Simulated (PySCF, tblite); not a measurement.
# C5H13BSSi: geometry, infrared bands and NMR shifts

Aim: predict the infrared bands and NMR shifts of C5H13BSSi (`C=CS[SiH2]CB(C)C`).

Programs: tblite 0.8.0 and PySCF 2.14.0, with density-fitted response routines of our own. Each step states its level of theory. These are calculated values for one molecule in the gas phase, unless marked as measured. Atoms count from 0, in the outputs and in this text.

**1. Starting geometry**

21 atoms, charge 0, multiplicity 1; geometry from: force field or distance geometry start.

Bonds of the start (Å): C0–C1 1.33, C1–S2 1.80, S2–Si3 2.16, Si3–C4 1.86, C4–B5 1.59, B5–C6 1.59, B5–C7 1.57, C0–H8 1.07, C0–H9 1.09, C1–H10 1.11, Si3–H11 1.49, Si3–H12 1.48, C4–H13 1.12, C4–H14 1.14, C6–H15 1.12, C6–H16 1.13, C6–H17 1.11, C7–H18 1.12, C7–H19 1.11, C7–H20 1.12.

**2. Geometry optimisation with GFN2-xTB**

What the job is given:

```
{"job": {"kind": "relax", "xc": "GFN2-xTB", "basis": "xTB"}, "charge": 0, "multiplicity": 1}
C      4.434600     0.815800    -0.448400
C      3.888800    -0.295300     0.035500
S      2.521200    -1.135600    -0.772700
Si     0.798800    -0.698500     0.456300
C     -0.793100    -0.779800    -0.507000
B     -1.971200    -0.032000     0.244900
C     -2.064500     1.544800     0.065900
C     -3.301400    -0.840300     0.480800
H      4.097900     1.300900    -1.340100
H      5.254900     1.250600     0.121700
H      4.307500    -0.719100     0.969300
H      0.716600    -1.616300     1.626400
H      0.991200     0.684000     0.949800
H     -1.040400    -1.858600    -0.702800
H     -0.698900    -0.251700    -1.509700
H     -2.887100     1.907400     0.729200
H     -1.105900     2.037800     0.407900
H     -2.257100     1.797700    -0.997500
H     -3.104300    -1.944100     0.516700
H     -3.840300    -0.503800     1.388400
H     -3.956200    -0.646900    -0.405700
```

Started as:

```
OMP_NUM_THREADS=1 python probes_run.py task.json out
```

The driver reads the jobs from task.json and runs them one after another.

Output:

```text
step      E/eV     max force
  0    -639.31046    1.684
  1    -639.50922    1.302
  2    -639.62444    0.809
  3    -639.66304    0.665
  4    -639.68910    0.381
  5    -639.70415    0.335
  6    -639.73189    0.507
  7    -639.75089    0.393
  8    -639.76454    0.207
  9    -639.77317    0.186
 10    -639.78076    0.237
 11    -639.78809    0.261
 12    -639.79514    0.266
 13    -639.80176    0.194
 14    -639.80770    0.199
 15    -639.81224    0.146
 16    -639.81546    0.146
 17    -639.81806    0.128
 18    -639.82033    0.131
 19    -639.82214    0.109
 20    -639.82349    0.114
 21    -639.82461    0.104
 22    -639.82568    0.080
 23    -639.82673    0.081
 24    -639.82770    0.069
 25    -639.82864    0.089
 26    -639.82970    0.088
 27    -639.83090    0.109
 28    -639.83214    0.084
 29    -639.83334    0.076
 30    -639.83447    0.077
 31    -639.83545    0.086
 32    -639.83623    0.066
 33    -639.83682    0.058
 34    -639.83735    0.055
 35    -639.83803    0.081
 36    -639.83899    0.093
 37    -639.84034    0.106
 38    -639.84208    0.114
 39    -639.84390    0.089
 40    -639.84555    0.093
 41    -639.84724    0.094
 42    -639.84909    0.127
 43    -639.85113    0.130
 44    -639.85346    0.128
 45    -639.85600    0.120
 46    -639.85883    0.134
 47    -639.86231    0.181
 48    -639.86670    0.190
 49    -639.87152    0.153
 50    -639.87558    0.131
 51    -639.86155    0.545
 52    -639.88100    0.127
 53    -639.88260    0.097
 54    -639.88666    0.115
 55    -639.88875    0.123
 56    -639.89268    0.105
 57    -639.89543    0.099
 58    -639.89777    0.106
 59    -639.89932    0.159
 60    -639.90107    0.143
 61    -639.90321    0.104
 62    -639.90644    0.107
 63    -639.90775    0.107
 64    -639.91012    0.123
 65    -639.91220    0.098
 66    -639.91406    0.111
 67    -639.91537    0.090
 68    -639.91621    0.088
 69    -639.91699    0.064
 70    -639.91778    0.064
 71    -639.91892    0.070
 72    -639.91966    0.057
 73    -639.92049    0.071
 74    -639.92122    0.074
 75    -639.92214    0.090
 76    -639.92316    0.074
 77    -639.92422    0.063
 78    -639.92518    0.073
 79    -639.92612    0.074
 80    -639.92721    0.085
 81    -639.92857    0.105
 82    -639.93004    0.136
 83    -639.93189    0.110
 84    -639.93375    0.103
 85    -639.93591    0.087
 86    -639.93737    0.092
 87    -639.93924    0.136
 88    -639.94053    0.148
 89    -639.94162    0.133
 90    -639.94284    0.067
 91    -639.94401    0.060
 92    -639.94490    0.101
 93    -639.94602    0.135
 94    -639.94721    0.129
 95    -639.94895    0.099
 96    -639.95035    0.124
 97    -639.95120    0.138
 98    -639.95188    0.066
 99    -639.95251    0.060
100    -639.95336    0.055
101    -639.95404    0.058
102    -639.95467    0.053
103    -639.95536    0.055
104    -639.95621    0.068
105    -639.95712    0.064
106    -639.95793    0.066
107    -639.95866    0.072
108    -639.95933    0.064
109    -639.95997    0.041
110    -639.96045    0.045
111    -639.96076    0.035
112    -639.96105    0.029
113    -639.96126    0.028
114    -639.96143    0.034
115    -639.96157    0.039
116    -639.96170    0.028
117    -639.96183    0.026
118    -639.96196    0.026
119    -639.96212    0.040
120    -639.96233    0.045
121    -639.96260    0.037
122    -639.96289    0.031
123    -639.96317    0.032
124    -639.96342    0.039
125    -639.96363    0.037
126    -639.96382    0.032
127    -639.96400    0.032
128    -639.96419    0.039
129    -639.96440    0.038
130    -639.96463    0.028
131    -639.96486    0.028
132    -639.96506    0.030
133    -639.96526    0.030
134    -639.96547    0.031
135    -639.96570    0.027
136    -639.96593    0.032
137    -639.96614    0.030
138    -639.96629    0.030
139    -639.96642    0.025
140    -639.96653    0.022
141    -639.96664    0.021
142    -639.96675    0.028
143    -639.96685    0.023
144    -639.96693    0.017
145    -639.96701    0.018
146    -639.96710    0.021
147    -639.96721    0.026
148    -639.96734    0.026
149    -639.96750    0.028
150    -639.96771    0.035
151    -639.96796    0.034
152    -639.96825    0.039
153    -639.96853    0.040
154    -639.96882    0.040
155    -639.96920    0.046
156    -639.96975    0.056
157    -639.97049    0.057
158    -639.97123    0.067
159    -639.97186    0.050
160    -639.97230    0.050
161    -639.97271    0.040
162    -639.97310    0.032
163    -639.97346    0.029
164    -639.97365    0.024
165    -639.97377    0.020
166    -639.97384    0.015
167    -639.97390    0.016
168    -639.97393    0.013
169    -639.97397    0.015
170    -639.97403    0.020
171    -639.97409    0.024
172    -639.97417    0.022
173    -639.97429    0.024
174    -639.97443    0.033
175    -639.97462    0.032
176    -639.97485    0.034
177    -639.97507    0.029
178    -639.97525    0.032
179    -639.97544    0.041
180    -639.97568    0.050
181    -639.97599    0.052
182    -639.97632    0.046
183    -639.97658    0.033
184    -639.97669    0.040
185    -639.97682    0.025
186    -639.97690    0.021
187    -639.97702    0.022
188    -639.97709    0.016
189    -639.97715    0.012
190    -639.97719    0.013
191    -639.97722    0.009
```

Hardware: 1 thread of Arm Neoverse V2, shared host.

Relaxation path: (not every step is listed)

```tsv
step	energy from step 0 (eV)	largest force (eV/Å)
0	0.0000	1.6845
1	-0.1988	1.3024
2	-0.3140	0.8089
3	-0.3526	0.6651
4	-0.3786	0.3809
5	-0.3937	0.3347
6	-0.4214	0.5073
7	-0.4404	0.3927
8	-0.4541	0.2065
25	-0.5182	0.0892
42	-0.5386	0.1271
59	-0.5889	0.1594
76	-0.6127	0.0745
93	-0.6356	0.1347
110	-0.6500	0.0450
127	-0.6535	0.0324
144	-0.6565	0.0168
161	-0.6622	0.0397
178	-0.6648	0.0323
186	-0.6664	0.0215
187	-0.6666	0.0221
188	-0.6666	0.0164
189	-0.6667	0.0117
190	-0.6667	0.0128
191	-0.6668	0.0095
```

Close pairs (by a distance rule), those that changed most:

```tsv
bond	before (Å)	after (Å)	change (Å)
C4–H14	1.137	1.090	-0.047
C6–H16	1.131	1.088	-0.042
C1–S2	1.797	1.757	-0.040
C7–H18	1.122	1.087	-0.034
C4–H13	1.124	1.091	-0.033
Si3–C4	1.862	1.895	+0.032
C7–H20	1.119	1.089	-0.030
C6–H15	1.117	1.088	-0.030
```

The end geometry stands in the next job.

**3. Vibrational analysis with GFN2-xTB**

What the job is given:

```
{"job": {"kind": "ir", "xc": "GFN2-xTB", "basis": "xTB"}, "charge": 0, "multiplicity": 1}
C      4.950139    -0.124162    -0.103180
C      3.659343    -0.150199     0.178437
S      2.412238    -0.231777    -1.056572
Si     0.651871    -0.027375     0.180859
C     -0.845013    -0.230347    -0.962886
B     -2.118111     0.029914    -0.096650
C     -2.776257     1.463335    -0.091703
C     -2.706309    -1.114541     0.815077
H      5.302650    -0.145031    -1.119057
H      5.690201    -0.082820     0.676945
H      3.287493    -0.130635     1.190851
H      0.746691    -1.065288     1.210792
H      0.736241     1.289016     0.820245
H     -0.801971    -1.239578    -1.374032
H     -0.730476     0.465399    -1.794748
H     -3.394667     1.663832     0.780212
H     -2.040103     2.260585    -0.176536
H     -3.425540     1.562234    -0.962572
H     -2.206367    -2.073641     0.701886
H     -2.633564    -0.830157     1.864927
H     -3.767410    -1.271823     0.626638
```

Output:

```text
mode    cm-1     km/mol
  1      24.6      0.91
  2      32.7      2.48
  3      42.0      0.60
  4      46.2      0.13
  5      66.9      0.80
  6      68.1      0.63
  7      83.2      1.77
  8     125.2      1.30
  9     175.2      1.94
 10     296.1      1.19
 11     308.1      0.80
 12     340.9      7.79
 13     379.2      1.08
 14     448.1     45.83
 15     521.7     72.59
 16     568.6      0.82
 17     581.5      9.14
 18     687.7      8.56
 19     707.9    389.27
 20     721.2     15.23
 21     728.8      9.86
 22     764.8     61.73
 23     771.6     93.98
 24     789.3    163.34
 25     845.1     13.37
 26     857.8     27.62
 27     868.5    140.56
 28     895.0      7.38
 29     979.8     30.47
 30     986.4     31.43
 31    1015.1     17.41
 32    1097.7    267.25
 33    1178.8    333.79
 34    1184.3    145.11
 35    1256.8     23.27
 36    1375.8      4.79
 37    1387.0     46.44
 38    1392.7     22.17
 39    1452.6      0.53
 40    1490.3      1.89
 41    1492.6      0.39
 42    1494.6      1.41
 43    1500.6      1.68
 44    1651.4     69.39
 45    2226.1    368.03
 46    2252.3    119.70
 47    2974.6     25.12
 48    2982.8     33.38
 49    2995.7      8.09
 50    3000.2     41.49
 51    3019.3     17.76
 52    3023.9     52.31
 53    3033.8     14.52
 54    3034.8     62.18
 55    3067.2     18.81
 56    3108.8      8.47
 57    3144.9     26.52
```

The strongest bands and the atoms that carry them (share of the mass-weighted mode):

```tsv
cm⁻¹	km/mol	atoms
708	389.3	H12 43 %, H11 42 %
789	163.3	H12 44 %, H11 44 %
868	140.6	B5 20 %, H15 15 %, H17 14 %, H20 12 %
1098	267.2	H14 40 %, H13 31 %, C4 24 %
1179	333.8	B5 64 %
1184	145.1	B5 61 %
2226	368.0	H12 56 %, H11 39 %
2252	119.7	H11 57 %, H12 40 %
```

**4. NMR shieldings: PBE0/pcSseg-1**

The job, as its differences from that of step 3:

```diff
@@ -1,2 +1,2 @@
-{"job": {"kind": "ir", "xc": "GFN2-xTB", "basis": "xTB"}, "charge": 0, "multiplicity": 1}
+{"job": {"kind": "nmr", "xc": "PBE0", "basis": "pcSseg-1"}, "charge": 0, "multiplicity": 1}
 C      4.950139    -0.124162    -0.103180
```

Method: GIAO PBE0/pcSseg-1 NMR shielding, non-relativistic, gas phase.

Output:

```text
coarse grid: 17824 points
cycle   1  E = -910.1761139454  dE =  5.959e-01  |g| = 5.772e-01  |ddm| = 4.053e+00
cycle   2  E = -910.1544724020  dE =  2.164e-02  |g| = 6.414e-01  |ddm| = 1.120e+00
cycle   3  E = -910.2632620574  dE = -1.088e-01  |g| = 7.760e-02  |ddm| = 6.604e-01
cycle   4  E = -910.2646385275  dE = -1.376e-03  |g| = 3.965e-02  |ddm| = 1.117e-01
cycle   5  E = -910.2650254457  dE = -3.869e-04  |g| = 8.107e-03  |ddm| = 3.363e-02
cycle   6  E = -910.2650431557  dE = -1.771e-05  |g| = 2.249e-03  |ddm| = 1.097e-02
cycle   7  E = -910.2650442647  dE = -1.109e-06  |g| = 5.114e-04  |ddm| = 2.423e-03
final grid: 160760 points
cycle   8  E = -910.3107315675  dE = -3.874e-05  |g| = 9.532e-03  |ddm| = 3.004e-02
cycle   9  E = -910.3107220283  dE =  9.539e-06  |g| = 1.116e-02  |ddm| = 1.808e-02
cycle  10  E = -910.3107544998  dE = -3.247e-05  |g| = 7.667e-04  |ddm| = 1.091e-02
cycle  11  E = -910.3107546671  dE = -1.673e-07  |g| = 2.171e-04  |ddm| = 1.157e-03
cycle  12  E = -910.3107546772  dE = -1.014e-08  |g| = 9.420e-05  |ddm| = 2.382e-04
cycle  13  E = -910.3107546794  dE = -2.154e-09  |g| = 2.486e-05  |ddm| = 9.406e-05
cycle  14  E = -910.3107546795  dE = -1.451e-10  |g| = 5.869e-06  |ddm| = 2.319e-05
converged SCF energy = -910.3107546795

GIAO shielding tensors (ppm)
atom      isotropic    diamagn.    paramagn.     s11        s22        s33       span
  0 C       66.048     250.077    -184.029    -49.798     87.215    160.727    210.525
  1 C       48.811     263.145    -214.334    -61.562     60.090    147.906    209.468
  2 S      593.155    1061.129    -467.974    372.835    544.961    861.669    488.834
  3 Si     372.421     881.922    -509.501    330.438    364.001    422.823     92.384
  4 C      162.057     259.691     -97.635    130.979    168.371    186.821     55.842
  5 B       14.270     189.182    -174.911    -40.463    -38.564    121.837    162.299
  6 C      172.241     252.218     -79.977    153.624    175.453    187.645     34.021
  7 C      170.644     252.511     -81.867    150.842    174.659    186.431     35.589
  8 H       26.094      30.141      -4.047     22.445     24.514     31.324      8.879
  9 H       26.052      27.253      -1.201     22.255     24.900     31.000      8.745
 10 H       25.627      32.651      -7.025     21.818     24.353     30.709      8.891
 11 H       26.831      31.893      -5.062     22.574     26.777     31.143      8.568
 12 H       26.930      31.708      -4.778     22.628     26.841     31.321      8.694
 13 H       29.987      33.599      -3.612     26.571     28.562     34.827      8.256
 14 H       30.037      34.178      -4.141     26.212     29.551     34.347      8.135
 15 H       30.796      29.800       0.996     27.106     29.528     35.753      8.647
 16 H       30.701      32.378      -1.677     26.709     30.596     34.799      8.089
 17 H       31.074      28.694       2.381     27.031     29.071     37.121     10.090
 18 H       30.718      32.309      -1.590     26.704     30.728     34.723      8.018
 19 H       31.070      30.805       0.265     27.974     29.199     36.036      8.062
 20 H       30.631      28.184       2.447     26.649     28.956     36.287      9.638
```

It took 46 s on 1 thread of Arm Neoverse V2, shared host; peak memory 0.95 GiB.

The references, computed at this level on geometries of the same kind, shield at (ppm): 1H TMS 31.72, 13C TMS 186.9, 29Si TMS 349.2, 11B BF3·OEt2 100.1, 33S CS2 504. Their shielding less the atom's gives the shift. The references are single molecules in the gas phase. Atoms listed in one row are averaged.

```tsv
atoms	environment	σ (ppm)	δ (ppm)	δ scaled to CDCl3
C1	alkene CH	48.8	138.1	128.5
C0	terminal =CH2 carbon	66.0	120.9	116.1
C4	sp3 CH2 bonded to B and Si	162.1	24.9	22.4
C6, C7	methyl carbon bonded to B	171.4	15.5	13.2
H10	hydrogen on an alkene CH	25.63	6.09	5.85
H9	hydrogen on a terminal =CH2 carbon	26.05	5.67	5.45
H8	hydrogen on a terminal =CH2 carbon	26.09	5.62	5.41
H11, H12	hydrogen on a silicon bonded to C, S	26.88	4.84	–
H13, H14	hydrogen on an sp3 CH2 bonded to B and Si	30.01	1.71	1.71
H15, H16, H17, H18, H19, H20	hydrogen on a methyl carbon bonded to B	30.83	0.89	0.94
S2	sulfur bonded to C, Si	593	-89	–
Si3	silicon bonded to C, S, 2 H	372.4	-23.3	–
B5	boron bonded to 3 C	14.3	85.8	–
```

The scaled column applies a straight-line fit of computed shieldings to shifts measured in CDCl3, with any fitted terms for Cl, Br or S neighbours (root-mean-square error 0.16 ppm for H, 1.9 ppm for C).

Charges from the same density, by scheme (e):

```tsv
atoms	Mulliken	IAO	Hirshfeld	ESP fit
C0	-0.14	-0.33	-0.12	-0.50
C1	-0.35	-0.24	-0.06	-0.05
S2	-0.20	-0.12	-0.08	-0.24
Si3	0.59	0.71	0.33	0.43
C4	-0.71	-0.67	-0.22	-0.66
B5	0.35	0.33	0.20	0.74
C6, C7	-0.49	-0.58	-0.20	-0.74
```

Mayer bond orders: C0–C1 1.95, C1–S2 1.05, S2–Si3 0.91, Si3–C4 0.91, C4–B5 1.03, B5–C6 1.06, B5–C7 1.07.

Orbitals, density, ELF and potential are computed afterwards from the orbital file.

Frontier orbitals at PBE0/pcSseg-1, with the share of their density that lies nearest to each atom:

```tsv
orbital	energy (eV)	lies on
HOMO	-6.41	S2 53 %; C0 22 %; C1 10 %
LUMO	-0.88	B5 44 %; Si3 10 %
```

ELF in a plane through or near 7 of the atoms.

Values, 10 rows by 14 columns:
```
0.00 0.00 0.00 0.00 0.00 0.00 0.00 0.00 0.00 0.00 0.00 0.00 0.00 0.00
0.00 0.00 0.00 0.00 0.00 0.00 0.00 0.00 0.01 0.02 0.00 0.00 0.00 0.00
0.00 0.00 0.00 0.00 0.00 0.00 0.72 0.01 0.84 0.46 0.19 0.00 0.00 0.00
0.00 0.00 0.08 0.44 0.12 0.01 1.00 0.25 0.54 0.26 0.99 0.08 0.00 0.00
0.00 0.01 0.60 0.76 0.57 0.11 0.40 0.36 0.50 0.77 0.84 0.01 0.00 0.00
0.00 0.01 0.60 0.19 0.57 0.61 0.61 0.74 0.27 0.68 0.04 0.00 0.00 0.00
0.00 0.00 0.30 0.46 0.21 0.68 0.23 0.14 0.16 0.41 0.74 0.01 0.00 0.00
0.00 0.00 0.01 0.02 0.03 0.28 0.01 0.00 0.56 0.53 0.95 0.00 0.00 0.00
0.00 0.00 0.00 0.00 0.00 0.00 0.00 0.00 0.04 0.04 0.04 0.00 0.00 0.00
0.00 0.00 0.00 0.00 0.00 0.00 0.00 0.00 0.00 0.00 0.00 0.00 0.00 0.00
```
The map spans 16.5 Å across and 9.6 Å up, centred on the molecule. Atoms in the plane (x, y in Å): C0 (-5.0, -0.1), C1 (-3.7, 0.1), Si3 (-0.6, 0.1), B5 (2.1, 0.0), C7 (2.7, 1.4), H17 (3.5, -1.8), H20 (3.7, 1.5).

On the surface of density 0.002 e/bohr³ the electrostatic potential runs from -0.92 V near S2 to 1.16 V near B5.

**5. Results**

| quantity | value |
| --- | --- |
| strongest single infrared mode (GFN2-xTB) | 708 cm⁻¹, 389 km/mol |
| zero-point energy (GFN2-xTB) | 102.3 kcal/mol |
| 13C shifts against TMS (PBE0/pcSseg-1, means over atoms taken as alike) | 138.1, 120.9, 24.9, 15.5 ppm |
| 1H shifts against TMS (PBE0/pcSseg-1, means over atoms taken as alike) | 6.09, 5.67, 5.62, 4.84, 1.71, 0.89 ppm |
| 33S shifts against CS2 (PBE0/pcSseg-1) | -89 ppm |
| 29Si shifts against TMS (PBE0/pcSseg-1) | -23.3 ppm |
| 11B shifts against BF3·OEt2 (PBE0/pcSseg-1) | 85.8 ppm |
| surface potential, least and greatest | -0.92 V and 1.16 V |

In words: Over 191 steps the energy fell by 0.667 eV; of the close pairs, C4–H14 changed most, 1.137 to 1.090 Å. No mode is imaginary among the 57: a minimum at this level. The strongest single mode, at 708 cm⁻¹, moves mainly H12 and H11. Unscaled tight-binding wavenumbers are off by several per cent, some by more. Its intensities can rank the bands wrongly. The most deshielded carbon is C1 (alkene CH), at 138.1 ppm: the olefinic region. H10 (hydrogen on an alkene CH) lies farthest downfield among hydrogen, at 6.09 ppm; olefinic region. At PBE0/pcSseg-1: Shielding is most anisotropic at S2 (span 489 ppm, paramagnetic term -468 ppm). By nearest atom (PBE0/pcSseg-1), the HOMO sits on S2 53 %; C0 22 % and the LUMO on B5 44 %; Si3 10 %.
